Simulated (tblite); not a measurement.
# singlet CH5GeO+ at 3 levels

Aim: a comparison of 3 runs (IPEA1-xTB, GFN2-xTB, GFN1-xTB) of singlet CH5GeO+. 

Program for the calculation: tblite 0.8.0.

13 further runs of the same task are left out: 13 set aside as unsound or not needed.

### Step 1. Starting point

CH5GeO+ has 8 atoms, charge +1, and is taken as a singlet. As SMILES of the parent species, `O[CH2][GeH2]`. The shape comes from GFN2-xTB, which is rough for such elements, and wasn't checked as a minimum. This is one conformer, not always the lowest. That shape belongs to the parent species and isn't relaxed for this state.

Bond lengths: O1–C2 1.390 Å, C2–Ge3 2.066 Å, O1–H4 0.965 Å, C2–H5 1.097 Å, C2–H6 1.088 Å, Ge3–H7 1.580 Å, Ge3–H8 1.572 Å. Angles: O1–C2–Ge3 111.7°, O1–C2–H5 112.3°, O1–C2–H6 107.4°, Ge3–C2–H5 103.9°, Ge3–C2–H6 112.3°, C2–O1–H4 108.8°, C2–Ge3–H7 99.5°, C2–Ge3–H8 103.4°, H5–C2–H6 109.3°, H7–Ge3–H8 96.9°.

### Step 2. Energy and gradient at IPEA1-xTB (run 1)

Input file script.py:

```python
# IPEA1-xTB energy and gradient with ASE
import json
import numpy as np
from ase import Atoms
from tblite.ase import TBLite
from ase.units import Hartree
from ase.units import Debye

atoms = Atoms(
    symbols=["O", "C", "Ge", "H", "H", "H", "H", "H"],
    positions=[
        [-1.505500, 0.578400, -0.361290],
        [-0.199650, 0.763600, 0.078620],
        [1.075550, -0.670780, -0.687150],
        [-1.796760, -0.306000, -0.107400],
        [-0.106420, 0.646330, 1.165550],
        [0.098310, 1.771900, -0.201010],
        [0.258430, -1.970300, -0.314190],
        [2.176030, -0.813150, 0.426880],
    ],
)
start = atoms.get_positions()

atoms.calc = TBLite(method="IPEA1-xTB", charge=1, accuracy=0.1, spin_polarization=1.0)
print(f"Energy: {atoms.get_potential_energy() / Hartree:.6f} Eh")
print(f"Dipole: {np.linalg.norm(atoms.get_dipole_moment()) / Debye:.4f} D")
print("Charges:", np.round(atoms.get_charges(), 4))
print("Forces (eV/angstrom):")
for a, F in zip(atoms, atoms.get_forces()):
    print(f"{a.symbol:<2} {F[0]:11.6f} {F[1]:11.6f} {F[2]:11.6f}")
json.dump(dict(energy=atoms.get_potential_energy(), forces=atoms.get_forces().tolist(), dipole=atoms.get_dipole_moment().tolist(), charges=atoms.get_charges().tolist(),
               symbols=atoms.get_chemical_symbols(), start=start.tolist(), final=atoms.positions.tolist()), open("results.json", "w"))
```

Started as:

```console
python script.py
```

Standard output:

```text
------------------------------------------------------------
  cycle        total energy    energy error   density error
------------------------------------------------------------
      1     -11.53090354295  -1.1631538E+01   2.3905586E-01
      2     -11.56154735308  -3.0643810E-02   1.2912242E-01
      3     -11.51190020584   4.9647147E-02   1.1315688E-01
      4     -11.53479683153  -2.2896626E-02   6.2336014E-02
      5     -11.58781269962  -5.3015868E-02   1.7787150E-02
      6     -11.58962233785  -1.8096382E-03   6.3319186E-03
      7     -11.58981764145  -1.9530360E-04   2.6067124E-03
      8     -11.58987076871  -5.3127264E-05   3.6571865E-04
      9     -11.58987113093  -3.6222359E-07   1.1370016E-04
     10     -11.58987115172  -2.0784105E-08   3.3522261E-05
     11     -11.58987115953  -7.8086444E-09   1.0835068E-05
     12     -11.58987116009  -5.6420646E-10   1.0645378E-06
------------------------------------------------------------

 total:                                   0.006 sec
Energy: -11.589871 Eh
Dipole: 1.1600 D
Charges: [-0.1496  0.1295  0.0954  0.3189  0.2072  0.1797  0.105   0.1139]
Forces (eV/angstrom):
O     2.773517    0.112294    0.323227
C    -2.328528    0.438742   -2.359376
Ge   -1.674069   -0.116753    3.715778
H    -0.533076   -0.394633    0.344362
H     0.808723   -1.102885    0.203343
H     0.247238    0.548273   -0.124756
H     0.815988    0.554945   -0.969502
H    -0.109793   -0.039984   -1.133076
```

Wall time 0.18 s (1 thread of Intel Xeon at 2.70GHz, shared host).

### Step 3. Energy and gradient at GFN2-xTB (run 2)

Input file job.py:

```python
"""GFN2-xTB energy and gradient"""
import json
import numpy as np
from tblite.interface import Calculator

symbols = ["O", "C", "Ge", "H", "H", "H", "H", "H"]
numbers = np.array([8, 6, 32, 1, 1, 1, 1, 1])
positions = np.array([
    [-1.505500, 0.578400, -0.361290],
    [-0.199650, 0.763600, 0.078620],
    [1.075550, -0.670780, -0.687150],
    [-1.796760, -0.306000, -0.107400],
    [-0.106420, 0.646330, 1.165550],
    [0.098310, 1.771900, -0.201010],
    [0.258430, -1.970300, -0.314190],
    [2.176030, -0.813150, 0.426880],
]) / 0.5291772  # angstrom to bohr

calc = Calculator("GFN2-xTB", numbers, positions, charge=1, uhf=0)
calc.set("verbosity", 0)
calc.set("accuracy", 0.1)
calc.add("spin-polarization", 1.0)
res = calc.singlepoint()

print(f"Energy: {res.get('energy'):.8f} Eh")
eps = np.atleast_2d(res.get("orbital-energies")) * 27.211386
occ = np.atleast_2d(res.get("orbital-occupations"))
filled = occ.sum(axis=0) if eps.shape[0] == 1 else occ[0]
homo = np.nonzero(filled > 0.5)[0].max()
print("  MO   occupation   energy/eV")
for i in range(max(0, homo - 4), min(eps.shape[1], homo + 5)):
    print(f"{i + 1:4d} {filled[i]:10.4f} {eps[0, i]:12.4f}")
mu = res.get("dipole") * 2.541746
print(f"Dipole moment: {np.linalg.norm(mu):.4f} D, components " + " ".join(f"{c:.4f}" for c in mu))
q = res.get("charges")
g = res.get("gradient")
print("atom     charge      dE/dx        dE/dy        dE/dz   (Eh/bohr)")
for i, s in enumerate(symbols):
    print(f"{s:<2}{i + 1:<3} {q[i]:9.4f} {g[i, 0]:12.7f} {g[i, 1]:12.7f} {g[i, 2]:12.7f}")
print(f"gradient norm {np.linalg.norm(g):.6f} Eh/bohr")
out = {k: np.asarray(res.get(k)).tolist() for k in ("energy", "gradient", "charges", "dipole", "orbital-energies", "orbital-occupations")}
out.update(symbols=symbols, positions=(positions * 0.529177210903).tolist())
json.dump(out, open("results.json", "w"))
```

Started as:

```console
python job.py
```

Standard output:

```text
Energy: -10.14153244 Eh
  MO   occupation   energy/eV
   5     1.0000     -20.7265
   6     1.0000     -20.2387
   7     1.0000     -18.5543
   8     1.0000     -17.9644
   9     1.0000     -17.3563
  10     0.0000     -16.0964
  11     0.0000     -11.1438
  12     0.0000     -10.8588
  13     0.0000      -8.1967
Dipole moment: 3.3326 D, components 2.4892 -1.8176 -1.2675
atom     charge      dE/dx        dE/dy        dE/dz   (Eh/bohr)
O 1     -0.2671   -0.0355980   -0.0011917   -0.0083976
C 2      0.0361    0.0398183   -0.0174886    0.0234035
Ge3      0.3406    0.0066640    0.0082194   -0.0379890
H 4      0.3594    0.0104710    0.0031418   -0.0018987
H 5      0.1649   -0.0079631    0.0101618   -0.0008095
H 6      0.1684   -0.0008374   -0.0065190    0.0013448
H 7      0.0859   -0.0012537    0.0039570    0.0140671
H 8      0.1118   -0.0113010   -0.0002807    0.0102794
gradient norm 0.078214 Eh/bohr
```

It took 0.21 s on 1 thread of Intel Xeon at 2.70GHz, shared host.

### Step 4. Energy and gradient at GFN1-xTB (run 3)

Input file job.py:

```python
# GFN1-xTB energy and gradient
import json
import numpy as np
from tblite.interface import Calculator

symbols = ["O", "C", "Ge", "H", "H", "H", "H", "H"]
numbers = np.array([8, 6, 32, 1, 1, 1, 1, 1])
positions = np.array([
    [-1.505500, 0.578400, -0.361290],
    [-0.199650, 0.763600, 0.078620],
    [1.075550, -0.670780, -0.687150],
    [-1.796760, -0.306000, -0.107400],
    [-0.106420, 0.646330, 1.165550],
    [0.098310, 1.771900, -0.201010],
    [0.258430, -1.970300, -0.314190],
    [2.176030, -0.813150, 0.426880],
]) / 0.52917721  # angstrom to bohr

calculator = Calculator("GFN1-xTB", numbers, positions, charge=1, uhf=0)
calculator.set("verbosity", 0)
calculator.set("accuracy", 0.1)
calculator.add("spin-polarization", 1.0)
result = calculator.singlepoint()

print(f"E(total): {result.get('energy') * 627.5095:.8f} kcal/mol")
eps = np.atleast_2d(result.get("orbital-energies")) * 27.211386
occ = np.atleast_2d(result.get("orbital-occupations"))
filled = occ.sum(axis=0) if eps.shape[0] == 1 else occ[0]
homo = np.nonzero(filled > 0.5)[0].max()
print(f"HOMO {eps[0, homo]:.4f} eV")
if homo + 1 < eps.shape[1]:
    print(f"LUMO {eps[0, homo + 1]:.4f} eV, gap {eps[0, homo + 1] - eps[0, homo]:.4f} eV")
mu = result.get("dipole") * 2.541746
print(f"|mu|: {np.linalg.norm(mu):.4f} D, components " + " ".join(f"{c:.4f}" for c in mu))
q = result.get("charges")
g = result.get("gradient")
print("atom     charge      dE/dx        dE/dy        dE/dz   (Eh/bohr)")
for i, s in enumerate(symbols):
    print(f"{s:<2}{i + 1:<3} {q[i]:9.4f} {g[i, 0]:12.7f} {g[i, 1]:12.7f} {g[i, 2]:12.7f}")
print(f"gradient norm {np.linalg.norm(g):.6f} Eh/bohr")
out = {k: np.asarray(result.get(k)).tolist() for k in ("energy", "gradient", "charges", "dipole", "orbital-energies", "orbital-occupations")}
out.update(symbols=symbols, positions=(positions * 0.529177210903).tolist())
json.dump(out, open("results.json", "w"))
```

Started as:

```console
python job.py
```

Standard output:

```text
E(total): -6657.72099106 kcal/mol
HOMO -17.7790 eV
LUMO -16.2509 eV, gap 1.5281 eV
|mu|: 4.7600 D, components 3.5886 -2.4062 -1.9975
atom     charge      dE/dx        dE/dy        dE/dz   (Eh/bohr)
O 1     -0.4499   -0.0315033    0.0032835   -0.0063038
C 2      0.2004    0.0251579   -0.0086047    0.0261735
Ge3      0.5849    0.0189298    0.0063935   -0.0511393
H 4      0.3886    0.0103149    0.0022621   -0.0015592
H 5      0.1047   -0.0066464    0.0080199   -0.0012224
H 6      0.1137   -0.0032261   -0.0071370    0.0006741
H 7      0.0210   -0.0085721   -0.0035357    0.0166624
H 8      0.0366   -0.0044548   -0.0006816    0.0167148
gradient norm 0.079990 Eh/bohr
```

Wall time 0.16 s (1 thread of Intel Xeon at 2.70GHz, shared host).

### Step 5. Overview of the runs

| run | level | energy (Eh) | largest force (eV/Å) | wall time |
| --- | --- | --- | --- | --- |
| 1 | IPEA1-xTB | -11.589871 | 4.077 | 0.18 s |
| 2 | GFN2-xTB | -10.141532 | 2.540 | 0.21 s |
| 3 | GFN1-xTB | -10.609753 | 2.823 | 0.16 s |

### Step 6. Results

```
                       quantity         value
            run 3: total energy  -10.60975 Eh
             run 3: HOMO energy     -17.78 eV
             run 3: LUMO energy     -16.25 eV
           run 3: HOMO–LUMO gap       1.53 eV
run 3: largest force on an atom    2.823 eV/Å
```

In words: Force-field and semi-empirical energies have zeros of their own, so their totals don't compare. All runs together took 0.55 s, the longest 0.21 s.
